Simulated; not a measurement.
# Hf2C: a trial structure relaxed, part 3 of 3

Where does Hf2C go from the start given, anti-cadmium chloride type (R-3m, No. 166)?

DFT PBE, scalar-relativistic, plane waves, PAW. The steps go on from the part before.

## Step 4: The relaxation

input.yaml reads:

```yaml
crystal:
  lattice:
    - [1.6433366989, 0.9487808855, 5.2833498094]
    - [-1.6433366989, 0.9487808855, 5.2833498094]
    - [0.0, -1.8975617709, 5.2833498094]
  atoms:
    - { symbol: Hf, position: [0.7457072778, 0.7457072778, 0.7457072778] }
    - { symbol: Hf, position: [0.2542927222, 0.2542927222, 0.2542927222] }
    - { symbol: C, position: [0.0, 0.0, 0.0] }
basis:
  ecutwfc: 420
kpoints:
  mp_grid: { grid: [18, 18, 18] }
hamiltonian:
  xc: pbe
scf:
  occupations: { method: gaussian, width: 0.1 }
output:
  forces: true
  stress: true
  eigenvalues: true
relax:
  adjacent_minimum: "off"
  f_tol: 0.01
  max_steps: 80
  cell: { stress_tol: 0.05 }
```

Started as:

```sh
> dft run input.yaml --threads 1 --pin off --max-ram 2560MiB --backend cpu --events-out ev --progress --plain --runs-dir out
```

What it wrote:

```text
Warning: RAYON_NUM_THREADS=1 ignored (pool sized by the plan → 1); use --threads N
basis.fft_grid_basis auto: the FFT boxes are laid along the combinations [[1, 0, -1], [0, 1, -1], [0, 0, 1]] of the cell's own vectors, 3.287, 3.287 and 5.614 Å long. The dense box has 24×24×40 points. Along the cell's own vectors, as sized, it would have 40×40×40, 2.78 times as many. Of the 12 symmetry operations that the crystal satisfies within crystal.symmetry.tolerance (time reversal apart; of a slab, those that keep its plane) the dense box along the cell's own vectors carries 12, and the one as laid loses 8 of those. basis.fft_grid_basis: typed keeps the cell's own vectors: state it where this run's energies or levels are differenced outside the engine with another run's, or held beside a run that keeps those vectors.
[... 9 set-up lines as earlier in the session ...]
Crystal: 3 atoms, lattice volume = 49.426 Å³
Basis set: ecut = 420 eV, 1001 PW (Γ), FFT grids on a1−a3, a2−a3, a3, exchange–correlation on 48×48×80 points (8 copies of the dense FFT grid, shifted against one another)
Bands: 34, of which v1, the nominal top of the filled ones, is band 28 counted from 1 (27 counted from 0)
[... 1 set-up line as earlier in the session ...]
Space group: R-3m (ITA 166), of the structure as read, at distance tolerance 3.7e-5 Å
k-points: 580 of 5832
[... 8 set-up lines as earlier in the session ...]
SCF iter   1: F=—  HF=-31695.614564 eV  |F-HF|=—  |Δ(HF+E_count)|=         —  Δρ=6.25e-3  dr2=2.89e-2  ethr=1.77e-3  ⟨swp⟩=4.3  Hψ=62460  notcnv=0
preconditioner: auto → Kerker (q_TF=auto, 2.786 Å⁻¹)  [metal: Δε(μ)=0.003 eV  Ē_g=17.541 eV  σ=0.100 eV  W_gap=0.02  n_scr=22 (ndim 8)  ℏωp=38.1 eV  f_vac=0.000  D(μ)=1.71/eV (n_scr^D=16)]
SCF iter   2: F=—  HF=-31695.610236 eV  |F-HF|=—  |Δ(HF+E_count)|=   4.33e-3  Δρ=3.99e-3  dr2=1.44e-2  ethr=5.15e-5  ⟨swp⟩=1.3  Hψ=24555  notcnv=0  defer=1
SCF iter   3: F=—  HF=-31695.607221 eV  |F-HF|=—  |Δ(HF+E_count)|=   3.01e-3  Δρ=8.69e-4  dr2=8.15e-4  ethr=2.57e-5  ⟨swp⟩=2.7  Hψ=32947  notcnv=0  defer=1
SCF iter   4: F=—  HF=-31695.606525 eV  |F-HF|=—  |Δ(HF+E_count)|=   6.96e-4  Δρ=6.06e-4  dr2=2.92e-4  ethr=1.46e-6  ⟨swp⟩=2.0  Hψ=35268  notcnv=0  defer=1
SCF iter   5: F=—  HF=-31695.606472 eV  |F-HF|=—  |Δ(HF+E_count)|=   5.30e-5  Δρ=1.56e-4  dr2=2.43e-5  ethr=5.21e-7  ⟨swp⟩=3.0  Hψ=32425  notcnv=0  defer=1
SCF iter   6: F=—  HF=-31695.606480 eV  |F-HF|=—  |Δ(HF+E_count)|=   7.89e-6  Δρ=5.61e-5  dr2=3.43e-6  ethr=4.35e-8  ⟨swp⟩=2.8  Hψ=34812  notcnv=0  defer=14
SCF iter   7: F=—  HF=-31695.606479 eV  |F-HF|=—  |Δ(HF+E_count)|=   5.59e-7  Δρ=2.68e-5  dr2=4.50e-7  ethr=6.13e-9  ⟨swp⟩=2.9  Hψ=33702  notcnv=0  defer=17
SCF iter   8: F=-31695.606479 eV  HF=-31695.606479 eV  |F-HF|=3.56e-8  |Δ(HF+E_count)|=   1.29e-7  Δρ=6.66e-6  dr2=3.66e-8  ethr=1.79e-10  ⟨swp⟩=9.3  Hψ=91841  notcnv=0
SCF 1 converged in 8 iterations: F = -31695.606479 eV  dr2 = 3.66e-8
relax step   1: F+E_penalty+E_count = -31695.60647925 eV  Δ(F+E_penalty+E_count) = +0.000e0 eV  max|allowed force component| = 1.696e-2 eV/Å  Δτ_max = 0.0000 Å  P = -0.182 GPa  Ω = 49.426 Å³  (8 SCF iters, dr2 threshold 1.00e-7 eV, accepted)
Crystal: 3 atoms, lattice volume = 48.915 Å³
Basis set: ecut = 420 eV, 977 PW (Γ), FFT grids on a1−a3, a2−a3, a3, exchange–correlation on 48×48×80 points (8 copies of the dense FFT grid, shifted against one another)
[... 2 set-up lines as earlier in the session ...]
iter 1 solved again at ethr=2.71e-6 eV; its pass at ethr=3.10e-3 eV (dr2=1.52e-3 eV) is discarded
SCF iter   1: F=—  HF=-31695.603161 eV  |F-HF|=—  |Δ(HF+E_count)|=         —  Δρ=2.03e-3  dr2=1.54e-3  ethr=2.71e-6  ⟨swp⟩=2.0  Hψ=107944  notcnv=0
preconditioner: auto → Kerker (q_TF=auto, 2.791 Å⁻¹)  [metal: Δε(μ)=0.002 eV  Ē_g=17.492 eV  σ=0.100 eV  W_gap=0.01  n_scr=22 (ndim 8)  ℏωp=38.3 eV  f_vac=0.000  D(μ)=1.83/eV (n_scr^D=16)]
SCF iter   2: F=—  HF=-31695.602860 eV  |F-HF|=—  |Δ(HF+E_count)|=   3.01e-4  Δρ=1.11e-3  dr2=5.92e-4  ethr=2.71e-6  ⟨swp⟩=1.1  Hψ=21264  notcnv=0
SCF iter   3: F=—  HF=-31695.602736 eV  |F-HF|=—  |Δ(HF+E_count)|=   1.24e-4  Δρ=1.89e-4  dr2=3.97e-5  ethr=1.06e-6  ⟨swp⟩=2.1  Hψ=35052  notcnv=0
SCF iter   4: F=—  HF=-31695.602728 eV  |F-HF|=—  |Δ(HF+E_count)|=   8.05e-6  Δρ=1.52e-4  dr2=1.64e-5  ethr=7.09e-8  ⟨swp⟩=2.0  Hψ=35975  notcnv=0
SCF iter   5: F=—  HF=-31695.602724 eV  |F-HF|=—  |Δ(HF+E_count)|=   4.49e-6  Δρ=3.80e-5  dr2=1.47e-6  ethr=2.93e-8  ⟨swp⟩=2.0  Hψ=31857  notcnv=0
SCF iter   6: F=-31695.602724 eV  HF=-31695.602724 eV  |F-HF|=1.46e-7  |Δ(HF+E_count)|=   2.97e-7  Δρ=1.47e-5  dr2=1.85e-7  ethr=5.36e-10  ⟨swp⟩=6.0  Hψ=96765  notcnv=0
SCF 2 converged in 6 iterations: F = -31695.602724 eV  dr2 = 1.85e-7
relax step   2: F+E_penalty+E_count = -31695.60272351 eV  Δ(F+E_penalty+E_count) = +3.756e-3 eV  max|allowed force component| = 8.527e-2 eV/Å  Δτ_max = 0.0116 Å  P = +0.878 GPa  Ω = 48.915 Å³  energy of the carried Pulay correction = +4.921e-4 eV  (6 SCF iters, dr2 threshold 3.00e-7 eV, rejected (line search))
Crystal: 3 atoms, lattice volume = 49.629 Å³
Basis set: ecut = 420 eV, 989 PW (Γ), FFT grids on a1−a3, a2−a3, a3, exchange–correlation on 48×48×80 points (8 copies of the dense FFT grid, shifted against one another)
iter 1 solved again at ethr=9.89e-6 eV; its pass at ethr=3.10e-3 eV (dr2=5.54e-3 eV) is discarded
SCF iter   1: F=—  HF=-31695.606683 eV  |F-HF|=—  |Δ(HF+E_count)|=         —  Δρ=2.86e-3  dr2=5.61e-3  ethr=9.89e-6  ⟨swp⟩=1.1  Hψ=95119  notcnv=0
preconditioner: auto → Kerker (q_TF=auto, 2.784 Å⁻¹)  [metal: Δε(μ)=0.001 eV  Ē_g=17.519 eV  σ=0.100 eV  W_gap=0.01  n_scr=22 (ndim 8)  ℏωp=38.0 eV  f_vac=0.000  D(μ)=1.89/eV (n_scr^D=16)]
SCF iter   2: F=—  HF=-31695.605875 eV  |F-HF|=—  |Δ(HF+E_count)|=   8.08e-4  Δρ=1.56e-3  dr2=2.29e-3  ethr=9.89e-6  ⟨swp⟩=1.0  Hψ=19720  notcnv=0
SCF iter   3: F=—  HF=-31695.605465 eV  |F-HF|=—  |Δ(HF+E_count)|=   4.10e-4  Δρ=4.14e-4  dr2=2.66e-4  ethr=4.08e-6  ⟨swp⟩=2.0  Hψ=31159  notcnv=0
SCF iter   4: F=—  HF=-31695.605308 eV  |F-HF|=—  |Δ(HF+E_count)|=   1.57e-4  Δρ=2.81e-4  dr2=6.89e-5  ethr=4.74e-7  ⟨swp⟩=2.0  Hψ=35981  notcnv=0
SCF iter   5: F=—  HF=-31695.605302 eV  |F-HF|=—  |Δ(HF+E_count)|=   6.50e-6  Δρ=1.13e-4  dr2=4.65e-6  ethr=1.23e-7  ⟨swp⟩=2.0  Hψ=22686  notcnv=0
SCF iter   6: F=—  HF=-31695.605301 eV  |F-HF|=—  |Δ(HF+E_count)|=   1.11e-6  Δρ=2.34e-5  dr2=3.99e-7  ethr=8.31e-9  ⟨swp⟩=2.0  Hψ=35960  notcnv=0
SCF iter   7: F=—  HF=-31695.605301 eV  |F-HF|=—  |Δ(HF+E_count)|=   7.37e-8  Δρ=8.85e-6  dr2=5.39e-8  ethr=7.12e-10  ⟨swp⟩=2.0  Hψ=35982  notcnv=0
SCF iter   8: F=—  HF=-31695.605301 eV  |F-HF|=—  |Δ(HF+E_count)|=   2.20e-8  Δρ=2.56e-6  dr2=4.33e-9  ethr=9.63e-11  ⟨swp⟩=2.0  Hψ=31333  notcnv=0
SCF iter   9: F=—  HF=-31695.605301 eV  |F-HF|=—  |Δ(HF+E_count)|=   1.36e-9  Δρ=7.76e-7  dr2=4.41e-10  ethr=7.74e-12  ⟨swp⟩=2.0  Hψ=35967  notcnv=0
SCF iter  10: F=-31695.605301 eV  HF=-31695.605301 eV  |F-HF|=7.28e-12  |Δ(HF+E_count)|=  2.00e-10  Δρ=1.70e-7  dr2=1.28e-11  ethr=1.00e-12  ⟨swp⟩=5.0  Hψ=109043  notcnv=0
SCF 3 converged in 10 iterations: F = -31695.605301 eV  dr2 = 1.28e-11
relax step   3: F+E_penalty+E_count = -31695.60530077 eV  Δ(F+E_penalty+E_count) = +1.178e-3 eV  max|allowed force component| = 1.027e-1 eV/Å  Δτ_max = 0.0079 Å  P = -0.357 GPa  Ω = 49.629 Å³  energy of the carried Pulay correction = -1.945e-4 eV  (10 SCF iters, rejected (line search))
Crystal: 3 atoms, lattice volume = 49.375 Å³
iter 1 solved again at ethr=2.57e-6 eV; its pass at ethr=3.10e-3 eV (dr2=1.44e-3 eV) is discarded
SCF iter   1: F=—  HF=-31695.607363 eV  |F-HF|=—  |Δ(HF+E_count)|=         —  Δρ=1.22e-3  dr2=1.42e-3  ethr=2.57e-6  ⟨swp⟩=2.0  Hψ=92750  notcnv=0
preconditioner: auto → Kerker (q_TF=auto, 2.786 Å⁻¹)  [metal: Δε(μ)=0.009 eV  Ē_g=17.489 eV  σ=0.100 eV  W_gap=0.05  n_scr=22 (ndim 8)  ℏωp=38.1 eV  f_vac=0.000  D(μ)=1.86/eV (n_scr^D=16)]
SCF iter   2: F=—  HF=-31695.607180 eV  |F-HF|=—  |Δ(HF+E_count)|=   1.83e-4  Δρ=6.99e-4  dr2=6.00e-4  ethr=2.54e-6  ⟨swp⟩=1.0  Hψ=19724  notcnv=0
SCF iter   3: F=—  HF=-31695.607053 eV  |F-HF|=—  |Δ(HF+E_count)|=   1.27e-4  Δρ=2.03e-4  dr2=6.24e-5  ethr=1.07e-6  ⟨swp⟩=2.0  Hψ=31020  notcnv=0
SCF iter   4: F=—  HF=-31695.607027 eV  |F-HF|=—  |Δ(HF+E_count)|=   2.60e-5  Δρ=1.36e-4  dr2=1.36e-5  ethr=1.11e-7  ⟨swp⟩=2.0  Hψ=35980  notcnv=0
SCF iter   5: F=—  HF=-31695.607029 eV  |F-HF|=—  |Δ(HF+E_count)|=   1.39e-6  Δρ=5.71e-5  dr2=8.83e-7  ethr=2.43e-8  ⟨swp⟩=2.0  Hψ=23128  notcnv=0
SCF iter   6: F=—  HF=-31695.607027 eV  |F-HF|=—  |Δ(HF+E_count)|=   1.54e-6  Δρ=1.07e-5  dr2=7.64e-8  ethr=1.58e-9  ⟨swp⟩=2.0  Hψ=35599  notcnv=0
SCF iter   7: F=—  HF=-31695.607027 eV  |F-HF|=—  |Δ(HF+E_count)|=   1.27e-8  Δρ=3.54e-6  dr2=1.09e-8  ethr=1.36e-10  ⟨swp⟩=2.0  Hψ=35954  notcnv=0
SCF iter   8: F=—  HF=-31695.607027 eV  |F-HF|=—  |Δ(HF+E_count)|=   2.01e-9  Δρ=1.23e-6  dr2=1.12e-9  ethr=1.94e-11  ⟨swp⟩=2.6  Hψ=34252  notcnv=0
SCF iter   9: F=—  HF=-31695.607027 eV  |F-HF|=—  |Δ(HF+E_count)|=  4.40e-10  Δρ=3.19e-7  dr2=8.13e-11  ethr=2.00e-12  ⟨swp⟩=2.0  Hψ=35983  notcnv=0
SCF iter  10: F=-31695.607027 eV  HF=-31695.607027 eV  |F-HF|=1.09e-11  |Δ(HF+E_count)|=  4.37e-11  Δρ=8.54e-8  dr2=1.97e-12  ethr=1.00e-12  ⟨swp⟩=6.3  Hψ=102045  notcnv=0
SCF 4 converged in 10 iterations: F = -31695.607027 eV  dr2 = 1.97e-12
relax step   4: F+E_penalty+E_count = -31695.60702704 eV  Δ(F+E_penalty+E_count) = -5.478e-4 eV  max|allowed force component| = 4.843e-3 eV/Å  Δτ_max = 0.0001 Å  P = +0.004 GPa  Ω = 49.375 Å³  energy of the carried Pulay correction = +4.822e-5 eV  (10 SCF iters, accepted)
Crystal: 3 atoms, lattice volume = 49.364 Å³
iter 1 solved again at ethr=2.69e-8 eV; its pass at ethr=3.10e-3 eV (dr2=1.51e-5 eV) is discarded
SCF iter   1: F=—  HF=-31695.607125 eV  |F-HF|=—  |Δ(HF+E_count)|=         —  Δρ=1.98e-4  dr2=1.68e-5  ethr=2.69e-8  ⟨swp⟩=2.7  Hψ=92717  notcnv=0
preconditioner: auto → Kerker (q_TF=auto, 2.786 Å⁻¹)  [metal: Δε(μ)=0.005 eV  Ē_g=17.498 eV  σ=0.100 eV  W_gap=0.03  n_scr=22 (ndim 8)  ℏωp=38.1 eV  f_vac=0.000  D(μ)=1.85/eV (n_scr^D=16)]
SCF iter   2: F=—  HF=-31695.607133 eV  |F-HF|=—  |Δ(HF+E_count)|=   8.65e-6  Δρ=1.01e-4  dr2=4.54e-6  ethr=2.69e-8  ⟨swp⟩=2.0  Hψ=22213  notcnv=0
SCF iter   3: F=—  HF=-31695.607132 eV  |F-HF|=—  |Δ(HF+E_count)|=   1.32e-6  Δρ=1.96e-5  dr2=3.37e-7  ethr=8.11e-9  ⟨swp⟩=2.0  Hψ=22890  notcnv=0
SCF iter   4: F=-31695.607132 eV  HF=-31695.607132 eV  |F-HF|=1.44e-8  |Δ(HF+E_count)|=   9.91e-8  Δρ=4.91e-6  dr2=1.51e-8  ethr=3.03e-10  ⟨swp⟩=5.1  Hψ=81412  notcnv=0
SCF 5 converged in 4 iterations: F = -31695.607132 eV  dr2 = 1.51e-8
relax step   5: F+E_penalty+E_count = -31695.60713182 eV  Δ(F+E_penalty+E_count) = -1.048e-4 eV  max|allowed force component| = 5.887e-4 eV/Å  Δτ_max = 0.0007 Å  P = -0.004 GPa  Ω = 49.364 Å³  energy of the carried Pulay correction = +5.937e-5 eV  (4 SCF iters, dr2 threshold 1.69e-7 eV, accepted)
[... 1 set-up line as earlier in the session ...]
iter 1 solved again at ethr=2.46e-8 eV; its pass at ethr=3.10e-3 eV (dr2=1.38e-5 eV) is discarded
SCF iter   1: F=—  HF=-31695.607064 eV  |F-HF|=—  |Δ(HF+E_count)|=         —  Δρ=1.15e-5  dr2=2.36e-8  ethr=2.46e-8  ⟨swp⟩=3.5  Hψ=123214  notcnv=0
preconditioner: auto → Kerker (q_TF=auto, 2.786 Å⁻¹)  [metal: Δε(μ)=0.006 eV  Ē_g=17.499 eV  σ=0.100 eV  W_gap=0.03  n_scr=22 (ndim 8)  ℏωp=38.1 eV  f_vac=0.000  D(μ)=1.85/eV (n_scr^D=16)]
SCF iter   2: F=—  HF=-31695.607077 eV  |F-HF|=—  |Δ(HF+E_count)|=   1.24e-5  Δρ=6.40e-6  dr2=1.12e-8  ethr=4.21e-11  ⟨swp⟩=2.6  Hψ=38881  notcnv=0
SCF iter   3: F=—  HF=-31695.607077 eV  |F-HF|=—  |Δ(HF+E_count)|=   4.85e-9  Δρ=3.92e-6  dr2=5.78e-9  ethr=2.00e-11  ⟨swp⟩=2.0  Hψ=27961  notcnv=0
SCF iter   4: F=—  HF=-31695.607077 eV  |F-HF|=—  |Δ(HF+E_count)|=   2.24e-9  Δρ=1.17e-6  dr2=1.06e-9  ethr=1.03e-11  ⟨swp⟩=2.0  Hψ=22028  notcnv=0
SCF iter   5: F=—  HF=-31695.607077 eV  |F-HF|=—  |Δ(HF+E_count)|=  8.00e-11  Δρ=2.19e-7  dr2=7.45e-11  ethr=1.89e-12  ⟨swp⟩=2.0  Hψ=23006  notcnv=0
SCF iter   6: F=-31695.607077 eV  HF=-31695.607077 eV  |F-HF|=1.09e-11  |Δ(HF+E_count)|=  3.64e-12  Δρ=5.55e-8  dr2=2.75e-12  ethr=1.00e-12  ⟨swp⟩=6.2  Hψ=99076  notcnv=0
SCF 6 converged in 6 iterations: F = -31695.607077 eV  dr2 = 2.75e-12
relax step   6: F+E_penalty+E_count = -31695.60707656 eV  Δ(F+E_penalty+E_count) = +5.526e-5 eV  max|allowed force component| = 7.305e-4 eV/Å  Δτ_max = 0.0000 Å  P = -0.005 GPa  Ω = 49.364 Å³  stress off target by 9.92e-3 GPa  SCF on the basis re-selected at this cell (its energy is not comparable with the rows above)  (6 SCF iters)
basis re-selected at this cell: Δ(F+E_penalty+E_count) = +5.526e-5 eV, ΔP = -0.001 GPa vs the last step (what re-selecting the basis moved, of the pressure what is left beyond the Pulay correction that the steps carried, after the strain that the cell walked since its last selection, with what the two solves' SCF thresholds leave and, on support functions, any second-order correction that the steps lacked; it is no measure of the basis error at this ecutwfc). This SCF's stress stands 9.92e-3 GPa from its target on what of the cell is left free (relax.cell.stress_tol is 5.00e-2 GPa) and its largest allowed force component is 7.31e-4 eV/Å (relax.f_tol is 1.00e-2 eV/Å): within both
SCF converged after 6 iterations
Free energy (F): -31695.607077 eV
Harris-Foulkes:  -31695.607077 eV  (|F-HF|=1.09e-11)
Internal energy: -31695.597816 eV  (E = F + TS)
E sigma→0 (E₀):  -31695.602446 eV
Entropy (-TS):   -0.009261 eV (-3.087 meV/atom)
Fermi energy:    19.277983 eV
--- Per-component energies (eV) ---
  E_band       = 98.189206
  E_kinetic    = 935.304363
  E_local      = -10472.440894  (includes V_loc(G=0)·N_el)
  E_nonlocal   = -2461.442309
  E_hartree    = 4925.117837
  E_xc         = -648.674327
  E_vxc        = -592.752709  (∫ρ·V_xc dr)
  E_paw        = -13954.145517  (= ΣΔE_a)
  E_vpaw       = 2839.285071  (= ΣTr[D̂ρ^β])
  E_aug_tail   = 0.000005  (compensation charges beyond the density's cutoff)
  E_ewald      = -10019.316974
  E_smearing   = -0.009261  (= −TS)
  E_closure    = 0.000000  (closes the sum)
  Σ components = -31695.607077   (vs F -31695.607077, Δ=0.00e0)
--- Forces (eV/Å), atoms counted from 1 ---
  atom   1  Hf    -0.00000000    -0.00000000    -0.00073054
  atom   2  Hf     0.00000000     0.00000000     0.00073054
  atom   3  C     -0.00000000     0.00000000    -0.00000000
  max |Σ_I F_I| component: 2.78e-17 eV/Å
--- Stress (GPa, compression-positive) ---
       -0.003191       0.000000       0.000000
        0.000000      -0.003191      -0.000000
        0.000000      -0.000000      -0.009920
  P = ⅓ Tr σ = -0.0054 GPa (-0.054 kbar)
--- Band table (eV; the first three rows and the last of 580) ---
  k-point 0: bands = ["-42.3439", "-42.2926", "-11.4773", "-10.8392", "-10.8392", "-10.7591", "-10.7466", "-10.7466", "7.2969", "7.6837", "7.6967", "7.6967", "7.7109", "7.7109", "7.7165", "7.7436", "7.7610", "7.7610", "7.7716", "7.7716", "7.7915", "7.7948", "8.0560", "13.7383", "16.4708", "16.4998", "16.4998", "20.2921", "20.2921", "20.7343", "22.7158", "22.7158", "23.5072", "24.1050"]
  k-point 1: bands = ["-42.3427", "-42.2922", "-11.4704", "-10.8542", "-10.8426", "-10.7621", "-10.7611", "-10.7500", "7.3227", "7.6846", "7.6972", "7.6977", "7.7100", "7.7114", "7.7185", "7.7441", "7.7603", "7.7610", "7.7705", "7.7712", "7.7901", "7.7932", "8.0808", "13.8126", "15.9974", "16.5173", "16.9376", "20.1868", "20.3425", "20.7716", "22.2632", "22.7058", "23.7808", "24.1026"]
  k-point 2: bands = ["-42.3394", "-42.2911", "-11.4501", "-10.8966", "-10.8523", "-10.8051", "-10.7694", "-10.7597", "7.3872", "7.6871", "7.6991", "7.7006", "7.7086", "7.7127", "7.7233", "7.7456", "7.7585", "7.7608", "7.7674", "7.7699", "7.7861", "7.7887", "8.1603", "14.0283", "15.5330", "16.5640", "17.2845", "19.8990", "20.4898", "20.8873", "21.5758", "22.7195", "23.6569", "24.2319"]
  k-point 579: bands = ["-42.3300", "-42.3066", "-11.2564", "-11.0005", "-10.8100", "-10.8100", "-10.7763", "-10.7763", "7.4438", "7.6939", "7.7079", "7.7079", "7.7169", "7.7254", "7.7300", "7.7300", "7.7481", "7.7481", "7.7501", "7.7501", "7.7923", "7.7940", "8.2539", "12.9250", "16.6561", "16.6561", "17.9961", "19.1855", "20.7281", "20.7281", "22.4483", "22.4483", "22.6401", "22.6401"]
--- Relaxed structure (5 steps of the walk, 3 accepted, 1 SCFs on fresh bases) ---
  F+E_penalty+E_count = -31695.60707656 eV   max|allowed force component| = 7.305e-4 eV/Å   (the final SCF, on the basis selected at the relaxed cell)
  cell:  # Å, volume = 49.3638 Å³
    - [1.6456724257434017, 0.9501294180174956, 5.261758402906125]
    - [-1.6456724257434017, 0.9501294180174956, 5.261758402906125]
    - [3.0031308814436203e-34, -1.9002588359851962, 5.261758402915118]
  atoms:
    - { symbol: Hf, position: [0.7457424011920524, 0.7457424011920524, 0.7457424011920524] }
    - { symbol: Hf, position: [0.2542575988079477, 0.2542575988079477, 0.2542575988079476] }
    - { symbol: C, position: [-5.700309103063404e-21, -5.70030910306344e-21, -5.700309103230943e-21] }
```

Wall time 9 min (1 thread of Intel Xeon Platinum 8259CL at 2.50GHz (Skylake/Cascade Lake), shared host); peak memory 1 GiB.

The steps of the relaxation:

```csv
step,energy from step 1 (eV/cell),largest force component (eV/Å),pressure (GPa),volume (Å³)
1,0.0000,0.0170,-0.18,49.43
2,0.0038,0.0853,0.88,48.91
3,0.0012,0.1027,-0.36,49.63
4,-0.0005,0.0048,0.00,49.38
5,-0.0007,0.0006,0.00,49.36
6,-0.0006,0.0007,-0.01,49.36
```

Step 1 is the start. Step 6 repeats the geometry before it on a plane-wave basis chosen anew for that cell, so its energy need not be comparable with the rows above. Steps 2, 3 were tried and not accepted.

Lengths and angles in the start's conventional setting:

|  | before | after | change |
| --- | --- | --- | --- |
| a (Å) | 3.287 | 3.291 | +0.1 % |
| b (Å) | 3.287 | 3.291 | +0.1 % |
| c (Å) | 15.850 | 15.785 | -0.4 % |
| volume (Å³/atom) | 16.48 | 16.45 | -0.1 % |
| shortest distance (Å) | 2.274 | 2.274 | 0.0 % |
| space group (0.01 Å) | R-3m | R-3m | same |

Forces and stress were held to the start's 12 operations: a distortion of lower symmetry was not tested.

## Step 5: Changed: xc_grid 2, n_extra_bands 4

input.yaml reads:

```yaml
crystal:
  lattice:
    - [1.6456724257, 0.950129418, 5.2617584029]
    - [-1.6456724257, 0.950129418, 5.2617584029]
    - [0.0, -1.900258836, 5.2617584029]
  atoms:
    - { symbol: Hf, position: [0.7457424012, 0.7457424012, 0.7457424012] }
    - { symbol: Hf, position: [0.2542575988, 0.2542575988, 0.2542575988] }
    - { symbol: C, position: [0.0, 0.0, 0.0] }
basis:
  ecutwfc: 420
  xc_grid: 2
kpoints:
  mp_grid: { grid: [18, 18, 18] }
hamiltonian:
  xc: pbe
scf:
  occupations: { method: gaussian, width: 0.1 }
  n_extra_bands: 4
output:
  forces: true
  eigenvalues: true
  stress: true
```

Started as:

```sh
> dft run input.yaml --threads 1 --pin off --max-ram 2560MiB --backend cpu --events-out ev --progress --plain --runs-dir out
```

What it wrote, cut to the lines that bear on the results:

```text
Warning: RAYON_NUM_THREADS=1 ignored (pool sized by the plan → 1); use --threads N
[...]
scf.n_extra_bands = 4 over 28 filled bands (N_el = 56.0): the run solves 32 bands
[...]
[... 4 set-up lines as earlier in the session ...]
[...]
Crystal: 3 atoms, lattice volume = 49.364 Å³
[...]
Fermi energy:    19.277941 eV
[...]
--- Forces (eV/Å), atoms counted from 1 ---
  atom   1  Hf     0.00000000     0.00000000    -0.00091981
  atom   2  Hf     0.00000000    -0.00000000     0.00091981
  atom   3  C     -0.00000000     0.00000000     0.00000000
[...]
--- Stress (GPa, compression-positive) ---
       -0.003298       0.000000       0.000000
        0.000000      -0.003298       0.000000
        0.000000       0.000000      -0.010498
  P = ⅓ Tr σ = -0.0057 GPa (-0.057 kbar)
--- Band table (eV; the first three rows and the last of 580) ---
[...]
```

Run time: 83 s. Hardware: 1 thread of Intel Xeon Platinum 8259CL at 2.50GHz (Skylake/Cascade Lake), shared host; peak memory 0.92 GiB.

| run | ending | energy change | pressure (GPa) | gap (eV) | force (eV/Å) | cycles | time |
| --- | --- | --- | --- | --- | --- | --- | --- |
| step 4 | converged | 0 | 0.0 | 0.00 | 0.00 | - | 9 min |
| variant | converged | 0.0 meV/atom | 0.0 | 0.00 | 0.00 | 8 | 83 s |

Same state: the changed band count leaves the energy within 0.5 meV/atom.

## Step 6: Results

This closing draws on all 3 parts. Changes of volume or cell count from the first structure of part 1.

Formation energies count from the elements, computed with the same settings in runs not shown here.

```
                          quantity                                                                        value
               cell (conventional)  a = 3.291 Å, b = 3.291 Å, c = 15.785 Å, α = 90.00°, β = 90.00°, γ = 120.00°
                       space group                                                               R-3m (No. 166)
                            volume                                                                16.45 Å³/atom
                   gap on the mesh                                                                 none (metal)
formation energy from the elements                                                               -0.645 eV/atom
```

The space group stayed R-3m, and from the first guess the volume went from 16.10 to 16.45 Å³/atom. With -0.65 eV/atom it lies under the elements, which doesn't yet make it stable against other compounds of them. Spin-orbit coupling is left out for Hf.
